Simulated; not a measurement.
# C3H9Ga: relaxing the atoms and nudged elastic band, part 3 of 3

Aim: for C3H9Ga, 3 runs in a chain (relaxing the atoms and nudged elastic band).

DFT PBE0, Gaussian basis def2-SVP. Earlier steps stand in the parts before.

## 4. Nudged elastic band

It takes the final geometry of step 2.

Contents of input.yaml:

```yaml
crystal:
  periodic: [false, false, false]
  atoms:
    - { symbol: Ga, position_ang: [5.946e-05, 9.49e-06, -1.39e-05] }
    - { symbol: C, position_ang: [1.97673981, 0.01457695, -0.00160048] }
    - { symbol: H, position_ang: [2.36101838, -0.50797576, 0.89057353] }
    - { symbol: H, position_ang: [2.36204349, -0.53743126, -0.8752325] }
    - { symbol: H, position_ang: [2.40381049, 1.02803032, -0.01754254] }
    - { symbol: C, position_ang: [-1.00095915, 1.70455028, 0.00249243] }
    - { symbol: H, position_ang: [-0.74143704, 2.29553631, 0.89700058] }
    - { symbol: H, position_ang: [-0.71480002, 2.31728032, -0.86872586] }
    - { symbol: H, position_ang: [-2.09214725, 1.56763199, -0.01462485] }
    - { symbol: C, position_ang: [-0.9755537, -1.71920293, -0.00066504] }
    - { symbol: H, position_ang: [-1.66052549, -1.77160908, 0.86205387] }
    - { symbol: H, position_ang: [-1.60542079, -1.79641834, -0.9029914] }
    - { symbol: H, position_ang: [-0.31163818, -2.59554128, 0.03072415] }
basis:
  gaussian: { orbitals: def2-SVP }
hamiltonian:
  xc: pbe0
scf:
  lower_state_search: "off"
neb:
  images: 9
  climbing: true
  max_iterations: 120
  f_tol: 0.05
  final_atoms:
    - { symbol: Ga, position_ang: [0.0, 0.0, 0.0] }
    - { symbol: C, position_ang: [1.97699, 0.01284, -0.00181] }
    - { symbol: H, position_ang: [2.35766, -0.50339, 0.88403] }
    - { symbol: H, position_ang: [2.35819, -0.53378, -0.86882] }
    - { symbol: H, position_ang: [2.39566, 1.0195, -0.01841] }
    - { symbol: C, position_ang: [-3.89492, -0.79532, 0.0027] }
    - { symbol: H, position_ang: [-3.37676, -1.15297, 0.89383] }
    - { symbol: H, position_ang: [-3.37841, -1.15096, -0.89019] }
    - { symbol: H, position_ang: [-4.92255, -1.162, 0.00324] }
    - { symbol: C, position_ang: [-3.90492, 0.74465, 0.00445] }
    - { symbol: H, position_ang: [-4.42307, 1.1023, -0.88667] }
    - { symbol: H, position_ang: [-4.42142, 1.10029, 0.89734] }
    - { symbol: H, position_ang: [-2.87728, 1.11133, 0.00392] }
```

The run is started by

```console
$ dft run input.yaml --threads 8 --pin off --max-ram 16384MiB --backend cpu --events-out ev --progress --plain --runs-dir out
```

Output:

```text
Warning: RAYON_NUM_THREADS=8 ignored (pool sized by the plan → 8); use --threads N
Engine: dft, x86_64-unknown-linux-gnu
Functional definition: PBE0
  parameter a = 0.25
  parameter kappa = 0.804
  parameter beta = 0.06672455060314922
  exchange = (1 - a)*pbe_x(kappa = kappa, mu = beta*pi^2/3) + a*exact_x
  correlation = pbe_c(beta = beta)
these checks for a lower state are left out or cut short: stability, starts, cluster_reference, orbital_swaps, neighbouring_geometries, increment
1321 factors; integrals over basis functions are off by at most 3.8e-4 eV
mean field evaluation 1: about -55603.8164 eV, gradient 7.3e1 eV
mean field evaluation 2: about -55600.6438 eV, gradient 8.0e1 eV
mean field evaluation 4: about -55616.1065 eV, gradient 2.3e0 eV
mean field evaluation 8: about -55616.1238 eV, gradient 3.6e-2 eV
mean field evaluation 16: about -55616.1238 eV, gradient 6.2e-6 eV
mean field -55616.12375485 eV, -2043.8548500282 hartree, gradient 6.2e-6 eV, S^2 0.000000; 0 other end points of the search recorded, 0 dependent functions left out
[... 5 lines left out ...]
mean field -55615.23432949 eV, -2043.8221642488 hartree, gradient 5.3e-6 eV, S^2 0.000000; 0 other end points of the search recorded, 0 dependent functions left out
[... 2 lines left out ...]
NEB end point (image 0): max|allowed force component| = 3.565e-4 eV/Å (the criterion of neb.relax_end_points is 1.000e-2)
WARN: NEB end point (image 10): max|allowed force component| = 1.212e0 eV/Å (the criterion of neb.relax_end_points is 1.000e-2). That is over neb.f_tol: it is no minimum, so the barrier can be far off. Relax it first
[... 2 lines left out ...]
mean field -55615.24140102 eV, -2043.8224241228 hartree, gradient 2.6e-6 eV, S^2 0.000000; 0 other end points of the search recorded, 0 dependent functions left out
[... 5 lines left out ...]
mean field -55612.98468161 eV, -2043.7394912141 hartree, gradient 3.8e-6 eV, S^2 0.000000; 0 other end points of the search recorded, 0 dependent functions left out
[... 4 lines left out ...]
mean field -55610.01103392 eV, -2043.6302116771 hartree, gradient 6.9e-6 eV, S^2 0.000000; 0 other end points of the search recorded, 0 dependent functions left out
[... 5 lines left out ...]
mean field -55609.36358953 eV, -2043.6064185350 hartree, gradient 2.9e-6 eV, S^2 0.000000; 0 other end points of the search recorded, 0 dependent functions left out
[... 5 lines left out ...]
mean field -55608.19267371 eV, -2043.5633881720 hartree, gradient 1.9e-6 eV, S^2 0.000000; 0 other end points of the search recorded, 0 dependent functions left out
[... 5 lines left out ...]
mean field -55609.44577073 eV, -2043.6094386383 hartree, gradient 8.1e-6 eV, S^2 0.000000; 0 other end points of the search recorded, 0 dependent functions left out
[... 4 lines left out ...]
mean field -55612.23994880 eV, -2043.7121227884 hartree, gradient 2.2e-6 eV, S^2 0.000000; 0 other end points of the search recorded, 0 dependent functions left out
[... 5 lines left out ...]
mean field -55613.74114690 eV, -2043.7672908009 hartree, gradient 1.8e-6 eV, S^2 0.000000; 0 other end points of the search recorded, 0 dependent functions left out
[... 4 lines left out ...]
mean field -55614.73814551 eV, -2043.8039298242 hartree, gradient 1.4e-6 eV, S^2 0.000000; 0 other end points of the search recorded, 0 dependent functions left out
[... from here on, the SCF cycles and remarks between the steps are left out, and one step in 5 is shown ...]
NEB iter   1: max|band force component| = 4.617e0 eV/Å  barrier→ = 7.9311 eV  barrier← = 7.0417 eV  Δτ_max = 0.2000 Å  (185 SCF iters)
NEB iter   2: max|band force component| = 2.933e0 eV/Å  barrier→ = 6.8514 eV  barrier← = 5.9619 eV  Δτ_max = 0.2000 Å  (189 SCF iters)
NEB iter   5: max|band force component| = 3.263e0 eV/Å  barrier→ = 5.6791 eV  barrier← = 4.7897 eV  Δτ_max = 0.1004 Å  (176 SCF iters)
NEB iter  10: max|band force component| = 1.049e0 eV/Å  barrier→ = 5.1133 eV  barrier← = 4.2239 eV  Δτ_max = 0.2000 Å  (170 SCF iters)
NEB iter  15: max|band force component| = 1.084e0 eV/Å  barrier→ = 7.0497 eV  barrier← = 6.1602 eV  Δτ_max = 0.0502 Å  (170 SCF iters)
NEB iter  20: max|band force component| = 2.690e0 eV/Å  barrier→ = 4.9603 eV  barrier← = 4.0709 eV  Δτ_max = 0.1004 Å  (157 SCF iters)
NEB iter  25: max|band force component| = 1.339e0 eV/Å  barrier→ = 3.6045 eV  barrier← = 2.7150 eV  Δτ_max = 0.2000 Å  (165 SCF iters)
NEB iter  30: max|band force component| = 9.399e-1 eV/Å  barrier→ = 5.5355 eV  barrier← = 4.6460 eV  Δτ_max = 0.1000 Å  (163 SCF iters)
NEB iter  35: max|band force component| = 4.995e-1 eV/Å  barrier→ = 4.8488 eV  barrier← = 3.9593 eV  CI = image 2  Δτ_max = 0.1988 Å  (158 SCF iters)
NEB iter  40: max|band force component| = 1.219e0 eV/Å  barrier→ = 4.0737 eV  barrier← = 3.1842 eV  CI = image 2  Δτ_max = 0.2000 Å  (167 SCF iters)
NEB iter  45: max|band force component| = 2.115e0 eV/Å  barrier→ = 2.3620 eV  barrier← = 1.4725 eV  CI = image 2  Δτ_max = 0.1999 Å  (165 SCF iters)
NEB iter  50: max|band force component| = 6.235e0 eV/Å  barrier→ = 4.2904 eV  barrier← = 3.4009 eV  CI = image 2  Δτ_max = 0.1982 Å  (161 SCF iters)
NEB iter  55: max|band force component| = 3.568e0 eV/Å  barrier→ = 4.7000 eV  barrier← = 3.8105 eV  CI = image 2  Δτ_max = 0.2000 Å  (157 SCF iters)
NEB iter  60: max|band force component| = 7.473e-1 eV/Å  barrier→ = 4.3123 eV  barrier← = 3.4229 eV  CI = image 2  Δτ_max = 0.1017 Å  (142 SCF iters)
NEB iter  65: max|band force component| = 1.761e-1 eV/Å  barrier→ = 4.2544 eV  barrier← = 3.3650 eV  CI = image 2  Δτ_max = 0.0995 Å  (163 SCF iters)
NEB iter  70: max|band force component| = 1.267e-1 eV/Å  barrier→ = 4.2166 eV  barrier← = 3.3272 eV  CI = image 2  Δτ_max = 0.0499 Å  (160 SCF iters)
NEB iter  75: max|band force component| = 1.712e-1 eV/Å  barrier→ = 4.1983 eV  barrier← = 3.3088 eV  CI = image 2  Δτ_max = 0.0807 Å  (163 SCF iters)
NEB iter  80: max|band force component| = 3.051e0 eV/Å  barrier→ = 6.1025 eV  barrier← = 5.2131 eV  CI = image 5  Δτ_max = 0.2000 Å  (165 SCF iters)
NEB iter  85: max|band force component| = 2.198e0 eV/Å  barrier→ = 6.2318 eV  barrier← = 5.3423 eV  CI = image 5  Δτ_max = 0.1986 Å  (151 SCF iters)
NEB iter  90: max|band force component| = 1.930e0 eV/Å  barrier→ = 6.4269 eV  barrier← = 5.5375 eV  CI = image 5  Δτ_max = 0.1987 Å  (159 SCF iters)
NEB iter  95: max|band force component| = 3.413e0 eV/Å  barrier→ = 5.4273 eV  barrier← = 4.5379 eV  CI = image 5  Δτ_max = 0.1953 Å  (156 SCF iters)
NEB iter 100: max|band force component| = 3.224e0 eV/Å  barrier→ = 3.1832 eV  barrier← = 2.2938 eV  CI = image 5  Δτ_max = 0.1986 Å  (150 SCF iters)
NEB iter 105: max|band force component| = 3.818e0 eV/Å  barrier→ = 1.6609 eV  barrier← = 0.7715 eV  CI = image 5  Δτ_max = 0.1928 Å  (142 SCF iters)
NEB iter 110: max|band force component| = 2.760e0 eV/Å  barrier→ = 1.0603 eV  barrier← = 0.1709 eV  CI = image 5  Δτ_max = 0.2000 Å  (151 SCF iters)
NEB iter 115: max|band force component| = 1.566e0 eV/Å  barrier→ = 1.5532 eV  barrier← = 0.6638 eV  CI = image 1  Δτ_max = 0.2000 Å  (157 SCF iters)
NEB iter 120: max|band force component| = 1.349e0 eV/Å  barrier→ = 0.9558 eV  barrier← = 0.0664 eV  CI = image 5  Δτ_max = 0.1975 Å  (152 SCF iters)
[...]
this run last wrote the band of iteration 120 to <dir>; this run last wrote the band within `neb.f_tol` of iteration 78 to <dir>
Error: NEB band did not converge after 120 iterations, 1 of which met `neb.f_tol` and sent the band, or an image, back on the path (`neb.climbing`): max|band force component| = 1.35e0 eV/Å (threshold 5.0e-2); raise `neb.max_iterations` in a new run, which can start from the last band evaluated (`neb.initial_path`, with `crystal.atoms` and `neb.final_atoms` set to its first and last images), add images, or start from endpoints closer to local minima. Where this run's directory can be resumed (`checkpoint.write`), a resume goes on for up to `neb.max_iterations` more; to start a new run from the last band, take its images' positions from the `neb_iteration` event of iteration 120 (`data.images[].positions_ang`), in the event stream of the run that computed that iteration (not this run's, if it was resumed behind it). With `checkpoint.write`, `steps/00-neb/state/checkpoint.json` in the run directory holds the last saved band, under `neb.evaluated.images[].positions_ang` (a band under a hybrid functional on support functions is neither saved nor resumed: `neb.initial_path` says where its path is): check the last entry of `neb.iterations` there, which is earlier than 120 if that iteration was not saved or its write failed. If the band's step has no `state` directory and holds `state.next`, a write was cut short, and the file is under `state.next` instead (behind a loss of power it can be under `state.prev`)
this run wrote the band of iteration 120 to <dir> as well, whether or not its events were kept: a new run's `neb.initial_path` can list its `images[].positions_ang`
a run's events are kept only if it was started with --events-out <file>, and are in that file
```

It took 13 min on 8 threads of Intel Xeon Platinum 8488C (Sapphire Rapids), shared host; peak memory 0.28 GiB.

## 5. What the band shows

The run ended unconverged after 120 band iterations. The table shows its last band, which is no minimum-energy path. Images 0 and 10 are the ends. Energies count from image 0; the path length is the program's own measure over all atoms.

```tsv
image	path (Å)	energy (eV)	Ga1–C6 (Å)	Ga1–C10 (Å)	C6–C10 (Å)	band force (eV/Å)
0	0.000	0.0000	1.98	1.98	3.42	-
1	3.394	0.9446	2.01	2.00	2.80	0.206
2	6.789	0.7767	4.07	4.08	1.52	0.012
3	10.183	0.7700	4.33	3.86	1.52	0.004
4	13.577	0.7783	5.23	4.00	1.52	0.182
5*	16.971	0.9558	5.00	4.27	1.53	1.349
6	20.758	0.7899	5.41	4.26	1.52	0.185
7	24.542	0.7710	5.00	3.83	1.52	0.037
8	28.327	0.7705	3.79	4.11	1.52	0.004
9	32.112	0.7788	4.31	4.50	1.52	0.004
10	35.896	0.8894	3.98	3.98	1.54	-
```

The star marks the climbing image.

image, energy (eV) and a bar:
```
        0      0.000 
        1      0.945 ##############################
        2      0.777 ########################
        3      0.770 ########################
        4      0.778 ########################
        5      0.956 ##############################
        6      0.790 #########################
        7      0.771 ########################
        8      0.771 ########################
        9      0.779 ########################
       10      0.889 ############################
```

The top of the band by iteration:

```tsv
iteration	highest image above image 0 (eV)	largest band force (eV/Å)
1	7.9311	4.617
10	5.1133	1.049
19	5.7438	2.501
28	4.9371	0.745
37	4.7205	0.916
46	1.7845	2.210
55	4.7000	3.568
64	4.2620	0.280
73	4.2000	0.095
82	6.0314	3.442
91	6.5263	1.911
100	3.1832	3.224
109	1.0565	2.777
118	1.2610	1.798
120	0.9558	1.349
```

Positions of all images (Å):

```xyz
13
image=0 dE=0.0000
Ga    0.000    0.000    0.000
C     1.977    0.015   -0.002
H     2.361   -0.508    0.891
H     2.362   -0.537   -0.875
H     2.404    1.028   -0.018
C    -1.001    1.705    0.002
H    -0.741    2.296    0.897
H    -0.715    2.317   -0.869
H    -2.092    1.568   -0.015
C    -0.976   -1.719   -0.001
H    -1.661   -1.772    0.862
H    -1.605   -1.796   -0.903
H    -0.312   -2.596    0.031
13
image=1 dE=0.9446
Ga    0.312    0.463    0.164
C     2.200   -0.171    0.432
H     2.044   -1.092    1.018
H     2.540   -0.512   -0.564
H     3.043    0.368    0.892
C    -1.292    1.567   -0.352
H    -1.262    2.645   -0.453
H    -1.631    1.096   -1.299
H    -2.073    1.265    0.374
C    -0.823   -1.173   -0.005
H    -0.786   -1.780    0.903
H    -1.878   -0.968   -0.245
H    -0.393   -1.710   -0.863
13
image=2 dE=0.7767
Ga    1.812    1.716    0.802
C     2.650   -0.117    0.516
H     2.051   -0.912    0.996
H     2.727   -0.366   -0.558
H     3.669   -0.163    0.942
C    -1.929    0.667   -0.418
H    -1.268    1.470   -0.052
H    -2.155    0.886   -1.473
H    -2.873    0.745    0.144
C    -1.296   -0.705   -0.256
H    -1.075   -0.931    0.799
H    -1.960   -1.502   -0.627
H    -0.349   -0.788   -0.813
13
image=3 dE=0.7700
Ga    1.477    0.353    2.232
C     2.548    0.104    0.517
H     3.067   -0.872    0.506
H     1.905    0.147   -0.381
H     3.319    0.889    0.411
C    -1.606    0.570   -0.802
H    -0.671    1.153   -0.788
H    -1.853    0.381   -1.858
H    -2.399    1.213   -0.390
C    -1.472   -0.725   -0.020
H    -1.232   -0.536    1.041
H    -2.405   -1.309   -0.036
H    -0.676   -1.367   -0.430
13
image=4 dE=0.7783
Ga    1.510   -0.497    2.542
C     2.794   -0.318    0.969
H     3.760    0.113    1.289
H     2.996   -1.304    0.513
H     2.372    0.336    0.184
C    -2.025    0.738   -1.110
H    -1.378    1.617   -1.258
H    -2.294    0.347   -2.103
H    -2.952    1.100   -0.644
C    -1.330   -0.323   -0.268
H    -1.070    0.071    0.728
H    -1.983   -1.195   -0.110
H    -0.399   -0.685   -0.731
13
image=5 dE=0.9558
Ga    1.359   -1.392    2.200
C     2.583    0.097    1.561
H     2.914    0.758    2.352
H     3.483   -0.336    1.144
H     2.231    0.731    0.758
C    -1.840    0.754   -0.991
H    -2.332    0.966   -0.021
H    -2.639    0.959   -1.736
H    -0.937    1.455   -1.085
C    -1.329   -0.691   -1.037
H    -0.614   -0.886   -0.236
H    -2.098   -1.464   -0.976
H    -0.781   -0.951   -1.934
13
image=6 dE=0.7899
Ga    1.660    0.209    2.651
C     2.891   -0.147    1.061
H     3.719   -0.814    1.363
H     2.353   -0.623    0.222
H     3.323    0.801    0.692
C    -1.890    0.367   -1.433
H    -1.547    1.412   -1.504
H    -2.965    0.362   -1.673
H    -1.382   -0.196   -2.232
C    -1.596   -0.228   -0.063
H    -2.022    0.404    0.731
H    -2.029   -1.234    0.052
H    -0.516   -0.312    0.136
13
image=7 dE=0.7710
Ga    1.017    1.005    2.502
C     2.501    0.193    1.364
H     3.480    0.284    1.868
H     2.323   -0.880    1.171
H     2.582    0.699    0.384
C    -1.812    0.136   -1.530
H    -1.610   -0.474   -2.423
H    -1.436    1.151   -1.734
H    -2.906    0.209   -1.424
C    -1.162   -0.461   -0.293
H    -1.372    0.146    0.604
H    -1.534   -1.477   -0.089
H    -0.068   -0.532   -0.399
13
image=8 dE=0.7705
Ga    1.101    1.841    1.476
C     2.377    0.424    0.756
H     3.029    0.030    1.556
H     1.836   -0.433    0.315
H     3.033    0.841   -0.030
C    -1.252    0.210   -1.006
H    -0.340   -0.024   -1.577
H    -1.088    1.178   -0.502
H    -2.064    0.365   -1.733
C    -1.591   -0.888   -0.012
H    -2.499   -0.649    0.562
H    -1.764   -1.850   -0.517
H    -0.777   -1.047    0.714
13
image=9 dE=0.7788
Ga    1.630    0.225    1.695
C     3.401    0.667    0.791
H     4.229    0.696    1.522
H     3.663   -0.083    0.023
H     3.365    1.653    0.293
C    -1.688    0.047   -1.050
H    -0.712   -0.369   -1.347
H    -1.506    1.057   -0.650
H    -2.285    0.161   -1.968
C    -2.385   -0.838   -0.030
H    -3.363   -0.423    0.263
H    -2.564   -1.850   -0.427
H    -1.785   -0.943    0.887
13
image=10 dE=0.8894
Ga    1.697   -0.119    0.031
C     3.669   -0.251    0.067
H     4.094    0.229   -0.819
H     4.068    0.284    0.933
H     4.026   -1.280    0.104
C    -2.142    0.910   -0.049
H    -1.589    1.223   -0.935
H    -1.620    1.247    0.848
H    -3.146    1.338   -0.071
C    -2.246   -0.626   -0.030
H    -2.799   -0.939    0.857
H    -2.768   -0.963   -0.927
H    -1.242   -1.054   -0.007
```

## 6. The runs side by side

What follows sums up all 3 parts.

```
step  energy above the lowest (eV)  charge  2S+1 typed  ⟨S²⟩  dipole (D)  time
   2                         0.000       0           1  0.00        0.00   4 s
   3                         0.772       0           1  0.00        0.65  50 s
```

| quantity | value |
| --- | --- |
| band | not converged after 120 iterations |
| highest image of the last band | 0.96 eV above image 0 (no barrier of the system) |

What this shows: Without a converged band there is no barrier to report. Its largest force still stood at 1.35 eV/Å, against a threshold of 0.05.
